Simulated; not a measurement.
**CH₂BLiO: an energy map over bond length B2–C3 and bond length C3–O4**

How does the energy of CH2BLiO, SMILES [Li][B]=CO change over two coordinates at once? A grid of runs gives the map.

Method: RHF/def2-TZVP; program: unnamed code.

### Step 1. Where the work starts

SMILES `[Li][B]=CO`, 6 atoms, charge 0, spin multiplicity 1.

Atoms are counted from 1 here; the program's logs count them from 0.

Bond lengths: Li1–B2 2.090 Å, B2–C3 1.439 Å, C3–O4 1.378 Å, C3–H5 1.116 Å, O4–H6 0.974 Å. Angles: Li1–B2–C3 172.5°, B2–C3–O4 138.9°, B2–C3–H5 110.2°, O4–C3–H5 111.0°, C3–O4–H6 107.1°.

As a file:

| atom | x (Å) | y (Å) | z (Å) |
| --- | --- | --- | --- |
| Li1 | -1.7928 | 2.4700 | 0.3412 |
| B2 | -0.5175 | 0.8283 | 0.1274 |
| C3 | 0.4993 | -0.1847 | 0.0311 |
| O4 | 0.6057 | -1.5215 | -0.2875 |
| H5 | 1.4955 | 0.2442 | 0.2930 |
| H6 | -0.2901 | -1.8363 | -0.5052 |

This geometry comes from a loose relaxation at PBE in a small basis, which is not shown.

### Step 2. Relaxing the molecule

Input file input.yaml:

```yaml
crystal:
  periodic: [false, false, false]
  atoms:
    - { symbol: Li, position_ang: [-1.79279, 2.470017, 0.34117] }
    - { symbol: B, position_ang: [-0.517539, 0.828286, 0.127366] }
    - { symbol: C, position_ang: [0.499278, -0.184746, 0.031089] }
    - { symbol: O, position_ang: [0.605664, -1.521473, -0.287471] }
    - { symbol: H, position_ang: [1.495484, 0.244211, 0.29304] }
    - { symbol: H, position_ang: [-0.290096, -1.836294, -0.505194] }
basis:
  gaussian: { orbitals: def2-TZVP }
hamiltonian:
  xc: hf
output:
  forces: true
relax:
  f_tol: 0.003
  max_steps: 120
```

Run with:

```console
$ dft run input.yaml --threads 1 --pin off --max-ram 2560MiB --backend cpu --events-out ev --progress --plain --runs-dir out
```

Log, cut to the lines that bear on the results:

```text
Warning: RAYON_NUM_THREADS=1 ignored (pool sized by the plan → 1); use --threads N
[...]
Functional definition: HF
[...]
877 factors; their error is unknown
[...]
mean field -3972.06450924 eV, -145.9706783524 hartree, gradient 1.4e-5 eV, S^2 0.000000; 0 other end points of the search recorded, 0 dependent functions left out
[...]
reference -3972.06450924 eV, -145.9706783524 hartree; 12, 12 occupied and 107, 107 virtual orbitals, 877 factors
relax step   1: F+E_penalty+E_count = -3972.06450924 eV  Δ(F+E_penalty+E_count) = +0.000e0 eV  max|allowed force component| = 2.039e0 eV/Å  Δτ_max = 0.0000 Å  (41 SCF iters, accepted)
[...]
relax step   3: F+E_penalty+E_count = -3972.15260264 eV  Δ(F+E_penalty+E_count) = -8.956e-3 eV  max|allowed force component| = 1.488e-1 eV/Å  Δτ_max = 0.0215 Å  (34 SCF iters, accepted)
[...]
relax step   5: F+E_penalty+E_count = -3972.15681731 eV  Δ(F+E_penalty+E_count) = -1.844e-3 eV  max|allowed force component| = 5.324e-2 eV/Å  Δτ_max = 0.0409 Å  (35 SCF iters, accepted)
[...]
relax step   7: F+E_penalty+E_count = -3972.15693941 eV  Δ(F+E_penalty+E_count) = -1.221e-4 eV  max|allowed force component| = 1.062e-2 eV/Å  Δτ_max = 0.0041 Å  (37 SCF iters, accepted)
[...]
relax step   8: F+E_penalty+E_count = -3972.15693806 eV  Δ(F+E_penalty+E_count) = +1.350e-6 eV  max|allowed force component| = 1.127e-2 eV/Å  Δτ_max = 0.0017 Å  (37 SCF iters, rejected (line search))
[...]
relax step   9: F+E_penalty+E_count = -3972.15694175 eV  Δ(F+E_penalty+E_count) = -2.340e-6 eV  max|allowed force component| = 6.910e-4 eV/Å  Δτ_max = 0.0008 Å  (37 SCF iters, accepted)
877 factors; their error is unknown
mean field -3972.15694175 eV, -145.9740751847 hartree, gradient 2.4e-5 eV, S^2 0.000000; 1 other end points of the search recorded, 0 dependent functions left out
[...]
reference -3972.15694175 eV, -145.9740751847 hartree; 12, 12 occupied and 107, 107 virtual orbitals, 877 factors
Total energy: -3972.15694175 eV, -145.9740751847 hartree
Atom 0 at    -1.853875     2.422045     0.319671 Å, force    -0.000257     0.000061    -0.000020 eV/Å
Atom 1 at    -0.473029     0.817111     0.131496 Å, force     0.000308     0.000592     0.000243 eV/Å
Atom 2 at     0.545905    -0.158461     0.044954 Å, force    -0.000160     0.000279    -0.000195 eV/Å
Atom 3 at     0.553978    -1.487616    -0.286858 Å, force     0.000219    -0.000691    -0.000163 eV/Å
Atom 4 at     1.544360     0.181052     0.284713 Å, force    -0.000252    -0.000226     0.000034 eV/Å
Atom 5 at    -0.317339    -1.774130    -0.493976 Å, force     0.000142    -0.000016     0.000100 eV/Å
Dipole moment:    -1.175471     1.134022     0.101902 e Å
```

Wall time 16 s (1 thread of Arm Neoverse V2, shared host); peak memory 0.17 GiB.

Step by step:

| step | energy from step 1 (eV) | largest force component (eV/Å) |
| --- | --- | --- |
| 1 | 0.0000 | 2.0395 |
| 2 | -0.0791 | 0.5996 |
| 3 | -0.0881 | 0.1488 |
| 4 | -0.0905 | 0.1015 |
| 5 | -0.0923 | 0.0532 |
| 6 | -0.0914 | 0.1399 |
| 7 | -0.0924 | 0.0106 |
| 8 | -0.0924 | 0.0113 |
| 9 | -0.0924 | 0.0007 |

Close pairs (by a distance rule), those that changed most:

| bond | before (Å) | after (Å) | change (Å) |
| --- | --- | --- | --- |
| Li1–B2 | 2.090 | 2.126 | +0.036 |
| C3–H5 | 1.116 | 1.082 | -0.034 |
| O4–H6 | 0.974 | 0.940 | -0.034 |
| B2–C3 | 1.439 | 1.413 | -0.025 |
| C3–O4 | 1.378 | 1.370 | -0.008 |

### Step 3. The grid

- bond length B2–C3: 15 values from 1.159 to 2.120 Å
- bond length C3–O4: 15 values from 1.178 to 1.918 Å

Nothing else is relaxed (all other coordinates rigid). Energies count from the relaxed molecule at the same level. Points are written as (first, second).

Of the runs on the grid, 3 are shown in the steps below; the others differ only in the two coordinates.

### Step 4. Point (1.228 Å, 1.231 Å)

Input file input.yaml:

```yaml
crystal:
  periodic: [false, false, false]
  atoms:
    - { symbol: Li, position_ang: [-1.853875, 2.422045, 0.319671] }
    - { symbol: B, position_ang: [-0.473029, 0.817111, 0.131496] }
    - { symbol: C, position_ang: [0.412302, -0.030544, 0.056301] }
    - { symbol: O, position_ang: [0.419556, -1.224869, -0.241851] }
    - { symbol: H, position_ang: [1.410757, 0.308969, 0.296061] }
    - { symbol: H, position_ang: [-0.451761, -1.511383, -0.44897] }
basis:
  gaussian: { orbitals: def2-TZVP }
hamiltonian:
  xc: hf
output:
  forces: true
```

Run with:

```console
$ dft run input.yaml --threads 1 --pin off --max-ram 2560MiB --backend cpu --events-out ev --progress --plain --runs-dir out
```

Log, cut to the lines that bear on the results:

```text
Warning: RAYON_NUM_THREADS=1 ignored (pool sized by the plan → 1); use --threads N
[...]
[... 1 set-up line as earlier in the session ...]
[...]
877 factors; their error is unknown
[...]
mean field -3970.44389500 eV, -145.9111218777 hartree, gradient 1.3e-5 eV, S^2 0.000000; 0 other end points of the search recorded, 0 dependent functions left out
[...]
reference -3970.44389500 eV, -145.9111218777 hartree; 12, 12 occupied and 107, 107 virtual orbitals, 877 factors
Total energy: -3970.44389500 eV, -145.9111218777 hartree
Atom 0 at    -1.853875     2.422045     0.319671 Å, force    -0.031030     0.004783    -0.003605 eV/Å
Atom 1 at    -0.473029     0.817111     0.131496 Å, force    -9.738315    10.455978     1.110818 eV/Å
Atom 2 at     0.412302    -0.030544     0.056301 Å, force     9.539767    -1.748085     1.040345 eV/Å
Atom 3 at     0.419556    -1.224869    -0.241851 Å, force    -0.034679    -8.871480    -2.228634 eV/Å
Atom 4 at     1.410757     0.308969     0.296061 Å, force     0.158903     0.578749     0.169799 eV/Å
Atom 5 at    -0.451761    -1.511383    -0.448970 Å, force     0.105355    -0.419945    -0.088722 eV/Å
Dipole moment:    -1.037704     0.938118     0.074168 e Å
```

Run time: 1.3 s. Hardware: 1 thread of Arm Neoverse V2, shared host; peak memory 0.16 GiB.

That is 165 kJ/mol from the zero.

### Step 5. Point (1.434 Å, 1.390 Å)

Input file input.yaml:

```yaml
crystal:
  periodic: [false, false, false]
  atoms:
    - { symbol: Li, position_ang: [-1.853875, 2.422045, 0.319671] }
    - { symbol: B, position_ang: [-0.473029, 0.817111, 0.131496] }
    - { symbol: C, position_ang: [0.560819, -0.17274, 0.043687] }
    - { symbol: O, position_ang: [0.56901, -1.521328, -0.292976] }
    - { symbol: H, position_ang: [1.559274, 0.166773, 0.283447] }
    - { symbol: H, position_ang: [-0.302307, -1.807843, -0.500094] }
basis:
  gaussian: { orbitals: def2-TZVP }
hamiltonian:
  xc: hf
output:
  forces: true
```

Run with:

```console
$ dft run input.yaml --threads 1 --pin off --max-ram 2560MiB --backend cpu --events-out ev --progress --plain --runs-dir out
```

Log, cut to the lines that bear on the results:

```text
Warning: RAYON_NUM_THREADS=1 ignored (pool sized by the plan → 1); use --threads N
[...]
[... 1 set-up line as earlier in the session ...]
[...]
877 factors; their error is unknown
[...]
mean field -3972.13845622 eV, -145.9733958540 hartree, gradient 1.3e-5 eV, S^2 0.000000; 0 other end points of the search recorded, 0 dependent functions left out
[...]
reference -3972.13845622 eV, -145.9733958540 hartree; 12, 12 occupied and 107, 107 virtual orbitals, 877 factors
Total energy: -3972.13845622 eV, -145.9733958540 hartree
Atom 0 at    -1.853875     2.422045     0.319671 Å, force     0.000954     0.000981     0.000398 eV/Å
Atom 1 at    -0.473029     0.817111     0.131496 Å, force     0.642372    -0.702383    -0.076399 eV/Å
Atom 2 at     0.560819    -0.172740     0.043687 Å, force    -0.641810    -0.035846    -0.108701 eV/Å
Atom 3 at     0.569010    -1.521328    -0.292976 Å, force     0.029148     0.755295     0.193781 eV/Å
Atom 4 at     1.559274     0.166773     0.283447 Å, force    -0.014389    -0.067044    -0.018904 eV/Å
Atom 5 at    -0.302307    -1.807843    -0.500094 Å, force    -0.016273     0.048997     0.009824 eV/Å
Dipole moment:    -1.193085     1.163874     0.106653 e Å
```

Run time: 1.4 s. Hardware: 1 thread of Arm Neoverse V2, shared host; peak memory 0.16 GiB.

That is 1.8 kJ/mol from the zero.

### Step 6. Grid point (1.571 Å, 1.707 Å)

Input file input.yaml:

```yaml
crystal:
  periodic: [false, false, false]
  atoms:
    - { symbol: Li, position_ang: [-1.853875, 2.422045, 0.319671] }
    - { symbol: B, position_ang: [-0.473029, 0.817111, 0.131496] }
    - { symbol: C, position_ang: [0.659589, -0.267307, 0.035298] }
    - { symbol: O, position_ang: [0.669648, -1.923452, -0.378143] }
    - { symbol: H, position_ang: [1.658044, 0.072205, 0.275058] }
    - { symbol: H, position_ang: [-0.201668, -2.209966, -0.585262] }
basis:
  gaussian: { orbitals: def2-TZVP }
hamiltonian:
  xc: hf
output:
  forces: true
```

Run with:

```console
$ dft run input.yaml --threads 1 --pin off --max-ram 2560MiB --backend cpu --events-out ev --progress --plain --runs-dir out
```

Log, cut to the lines that bear on the results:

```text
Warning: RAYON_NUM_THREADS=1 ignored (pool sized by the plan → 1); use --threads N
[...]
[... 1 set-up line as earlier in the session ...]
[...]
877 factors; their error is unknown
[...]
mean field -3970.33335419 eV, -145.9070595780 hartree, gradient 1.9e-5 eV, S^2 0.000000; 0 other end points of the search recorded, 0 dependent functions left out
[...]
reference -3970.33335419 eV, -145.9070595780 hartree; 12, 12 occupied and 107, 107 virtual orbitals, 877 factors
Total energy: -3970.33335419 eV, -145.9070595780 hartree
Atom 0 at    -1.853875     2.422045     0.319671 Å, force    -0.027206     0.048368     0.007911 eV/Å
Atom 1 at    -0.473029     0.817111     0.131496 Å, force     3.537585    -4.177331    -0.498447 eV/Å
Atom 2 at     0.659589    -0.267307     0.035298 Å, force    -3.785398    -0.678577    -0.756966 eV/Å
Atom 3 at     0.669648    -1.923452    -0.378143 Å, force     0.538205     5.100027     1.361616 eV/Å
Atom 4 at     1.658044     0.072205     0.275058 Å, force     0.007611    -0.813351    -0.202568 eV/Å
Atom 5 at    -0.201668    -2.209966    -0.585262 Å, force    -0.270797     0.520864     0.088454 eV/Å
Dipole moment:    -1.390954     1.589325     0.182589 e Å
```

Run time: 1.6 s. Hardware: 1 thread of Arm Neoverse V2, shared host; peak memory 0.16 GiB.

On the map this point reads 176 kJ/mol.

### Step 7. Energy over the grid

225 points were computed. Energies in kJ/mol, from the relaxed molecule at the same level:

```tsv
bond length C3–O4 (Å) ↓, bond length B2–C3 (Å) →	1.159	1.228	1.296	1.365	1.434	1.502	1.571	1.639	1.708	1.777	1.845	1.914	1.983	2.051	2.120
1.918	455	339	275	247	246	264	295	335	381	431	481	533	585	634	682
1.865	426	309	245	217	216	234	265	305	351	401	452	504	555	604	652
1.812	397	280	216	188	187	204	235	275	321	371	421	473	524	573	621
1.759	367	250	186	158	157	174	205	245	291	340	391	442	493	542	589
1.707	339	222	157	129	128	145	176	215	261	310	360	412	463	511	558
1.654	311	193	129	100	99	116	147	186	231	280	330	381	432	480	526
1.601	285	167	102	74	72	89	119	158	203	251	301	352	402	449	494
1.548	262	144	78	49	47	63	93	132	176	225	274	324	373	420	464
1.495	243	124	58	29	26	42	71	109	153	201	249	299	347	393	437
1.442	229	110	44	14	10	25	54	91	135	181	229	278	325	370	412
1.390	224	105	37	6	2	16	44	80	123	169	215	263	309	353	394
1.337	230	109	41	8	3	16	43	78	119	164	210	256	301	343	382
1.284	250	128	58	24	17	29	55	88	128	172	215	260	303	343	381
1.231	289	165	94	58	50	60	84	116	154	195	237	280	321	359	395
1.178	354	228	154	117	106	114	136	166	202	241	281	321	361	397	430
```

On the same grid, dipole moment (D):

| bond length C3–O4 (Å) ↓, bond length B2–C3 (Å) → | 1.159 | 1.228 | 1.296 | 1.365 | 1.434 | 1.502 | 1.571 | 1.639 | 1.708 | 1.777 | 1.845 | 1.914 | 1.983 | 2.051 | 2.120 |
| --- | --- | --- | --- | --- | --- | --- | --- | --- | --- | --- | --- | --- | --- | --- | --- |
| 1.918 | 9.4 | 9.8 | 10.1 | 10.4 | 10.7 | 11.0 | 11.2 | 11.5 | 11.7 | 11.9 | 12.0 | 12.2 | 12.2 | 12.3 | 12.2 |
| 1.865 | 9.2 | 9.6 | 9.9 | 10.2 | 10.5 | 10.7 | 11.0 | 11.2 | 11.4 | 11.6 | 11.7 | 11.8 | 11.9 | 11.9 | 11.7 |
| 1.812 | 9.1 | 9.4 | 9.7 | 10.0 | 10.3 | 10.5 | 10.7 | 10.9 | 11.1 | 11.3 | 11.4 | 11.5 | 11.5 | 11.5 | 11.3 |
| 1.759 | 8.9 | 9.2 | 9.5 | 9.8 | 10.0 | 10.2 | 10.5 | 10.6 | 10.8 | 10.9 | 11.0 | 11.1 | 11.1 | 11.1 | 10.9 |
| 1.707 | 8.7 | 9.0 | 9.3 | 9.6 | 9.8 | 10.0 | 10.2 | 10.3 | 10.5 | 10.6 | 10.7 | 10.7 | 10.7 | 10.6 | 10.4 |
| 1.654 | 8.6 | 8.8 | 9.1 | 9.3 | 9.5 | 9.7 | 9.9 | 10.0 | 10.2 | 10.3 | 10.3 | 10.3 | 10.3 | 10.2 | 9.9 |
| 1.601 | 8.4 | 8.6 | 8.9 | 9.1 | 9.3 | 9.4 | 9.6 | 9.7 | 9.8 | 9.9 | 9.9 | 9.9 | 9.8 | 9.6 | 9.4 |
| 1.548 | 8.2 | 8.4 | 8.6 | 8.8 | 9.0 | 9.1 | 9.3 | 9.4 | 9.4 | 9.5 | 9.5 | 9.4 | 9.3 | 9.1 | 8.8 |
| 1.495 | 8.0 | 8.2 | 8.4 | 8.6 | 8.7 | 8.8 | 8.9 | 9.0 | 9.0 | 9.0 | 9.0 | 8.9 | 8.7 | 8.5 | 8.1 |
| 1.442 | 7.8 | 8.0 | 8.1 | 8.3 | 8.4 | 8.5 | 8.5 | 8.6 | 8.6 | 8.5 | 8.5 | 8.3 | 8.1 | 7.9 | 7.5 |
| 1.390 | 7.5 | 7.7 | 7.8 | 7.9 | 8.0 | 8.1 | 8.1 | 8.1 | 8.1 | 8.0 | 7.9 | 7.7 | 7.5 | 7.2 | 6.8 |
| 1.337 | 7.3 | 7.4 | 7.5 | 7.6 | 7.6 | 7.7 | 7.6 | 7.6 | 7.5 | 7.4 | 7.3 | 7.1 | 6.8 | 6.4 | 6.0 |
| 1.284 | 7.0 | 7.1 | 7.2 | 7.2 | 7.2 | 7.2 | 7.1 | 7.1 | 6.9 | 6.8 | 6.6 | 6.3 | 6.0 | 5.7 | 5.2 |
| 1.231 | 6.7 | 6.7 | 6.8 | 6.8 | 6.7 | 6.7 | 6.6 | 6.4 | 6.3 | 6.1 | 5.9 | 5.6 | 5.3 | 4.9 | 4.5 |
| 1.178 | 6.3 | 6.3 | 6.3 | 6.3 | 6.2 | 6.1 | 6.0 | 5.8 | 5.6 | 5.4 | 5.1 | 4.8 | 4.5 | 4.1 | 3.7 |

### Step 8. Outcome

| quantity | value |
| --- | --- |
| lowest point | (1.434 Å, 1.390 Å), 1.8 kJ/mol |
| highest computed point | (2.120 Å, 1.918 Å), 680 kJ/mol above the lowest |
| dipole moment (D) | 3.7 at (2.120 Å, 1.178 Å) to 12.3 at (2.051 Å, 1.918 Å); 8.0 at the lowest point |
| time for the whole task | 6.7 min on 1 thread, shared host |

The lowest computed point is at (1.434 Å, 1.390 Å), 1.8 kJ/mol from the relaxed molecule at the same level. The grid shows no well of another kind. The highest computed point, (2.120 Å, 1.918 Å), lies 680 kJ/mol above the lowest. Round the minimum the two coordinates are nearly uncoupled.
